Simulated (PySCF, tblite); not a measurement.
**C3H9BF3PSi: geometry, infrared bands and NMR shifts**

Wanted: the infrared bands and NMR shifts of C3H9BF3PSi (`F[B-](F)(F)[P@@H+]1CC[C@@H]1[SiH3]`), by calculation.

Programs: tblite 0.8.0 and PySCF 2.14.0, with density-fitted response routines of our own. Each step states its level of theory. These are calculated values for one molecule in the gas phase, unless marked as measured. Atoms are numbered from 0 throughout.

**1. Starting geometry**

18 atoms, charge 0, multiplicity 1; geometry from: force field or distance geometry start.

Bonds of the start (Å): F0–B1 1.47, B1–F2 1.48, B1–F3 1.43, B1–P4 1.85, P4–C5 1.82, C5–C6 1.50, C6–C7 1.52, C7–Si8 1.85, C7–P4 1.77, P4–H9 1.40, C5–H10 1.11, C5–H11 1.10, C6–H12 1.09, C6–H13 1.10, C7–H14 1.12, Si8–H15 1.49, Si8–H16 1.46, Si8–H17 1.46.

**2. Optimising the geometry with GFN2-xTB**

The job: settings as JSON, then the geometry in Å.

```
{"job": {"kind": "relax", "xc": "GFN2-xTB", "basis": "xTB"}, "charge": 0, "multiplicity": 1}
F      3.368000    -0.908800    -0.099500
B      1.975600    -0.955100     0.373700
F      2.033300    -0.325900     1.708300
F      1.584800    -2.333800     0.430500
P      0.961500     0.093800    -0.771200
C      0.382400     1.567300     0.129500
C     -1.039800     1.347800    -0.276000
C     -0.799300    -0.070600    -0.772600
Si    -1.578700    -1.271200     0.397500
H      1.540200     0.396100    -2.013700
H      0.578900     1.464600     1.220800
H      0.887200     2.448400    -0.281100
H     -1.394100     2.042600    -1.042400
H     -1.694200     1.341100     0.613000
H     -1.232000    -0.163500    -1.800900
H     -2.918600    -0.716700     0.753000
H     -1.839000    -2.568100    -0.227500
H     -0.825000    -1.381700     1.646800
```

Run with:

```bash
OMP_NUM_THREADS=1 python probes_run.py task.json out
```

This one command runs all jobs of the session in turn.

**Question.** After this job, these run on its result: GFN2-xTB harmonic vibrations, gas phase; GIAO PBE0/pcSseg-1 NMR shielding, non-relativistic, gas phase. What will the session give for the following? strongest single infrared mode (GFN2-xTB); zero-point energy (GFN2-xTB); 13C shifts against TMS (PBE0/pcSseg-1); 1H shifts against TMS (PBE0/pcSseg-1, means over atoms taken as alike); 19F shifts against CFCl3 (PBE0/pcSseg-1, means over atoms taken as alike); 11B shifts against BF3·OEt2 (PBE0/pcSseg-1); 31P shifts against H3PO4 (PBE0/pcSseg-1); 29Si shifts against TMS (PBE0/pcSseg-1).

As calculated:

| quantity | value |
| --- | --- |
| strongest single infrared mode (GFN2-xTB) | 1114 cm⁻¹, 322 km/mol |
| zero-point energy (GFN2-xTB) | 73.1 kcal/mol |
| 13C shifts against TMS (PBE0/pcSseg-1) | 29.5, 16.8, 10.5 ppm |
| 1H shifts against TMS (PBE0/pcSseg-1, means over atoms taken as alike) | 5.57, 4.25, 3.11, 2.83, 2.22, 1.98, 1.78 ppm |
| 19F shifts against CFCl3 (PBE0/pcSseg-1, means over atoms taken as alike) | -131.6 ppm |
| 11B shifts against BF3·OEt2 (PBE0/pcSseg-1) | -0.4 ppm |
| 31P shifts against H3PO4 (PBE0/pcSseg-1) | -48.6 ppm |
| 29Si shifts against TMS (PBE0/pcSseg-1) | -66.3 ppm |

What this shows: Relaxing lowered the energy by 1.096 eV in 82 steps; the bonded pair that moved most is B1–P4, from 1.855 to 2.139 Å. No mode is imaginary among the 48: a minimum at this level. The strongest single mode, at 1114 cm⁻¹, moves mainly B1. Unscaled tight-binding wavenumbers are off by several per cent, some by more. Its intensities can rank the bands wrongly. At PBE0/pcSseg-1: The largest span, 152 ppm, is at P4, where the paramagnetic term is -603 ppm.

Wall time with 18 atoms in the input: PBE0/pcSseg-1 NMR shielding in PySCF, 50 s, on one thread of Arm Neoverse V1. The hosts were shared with other jobs, which can slow a run.
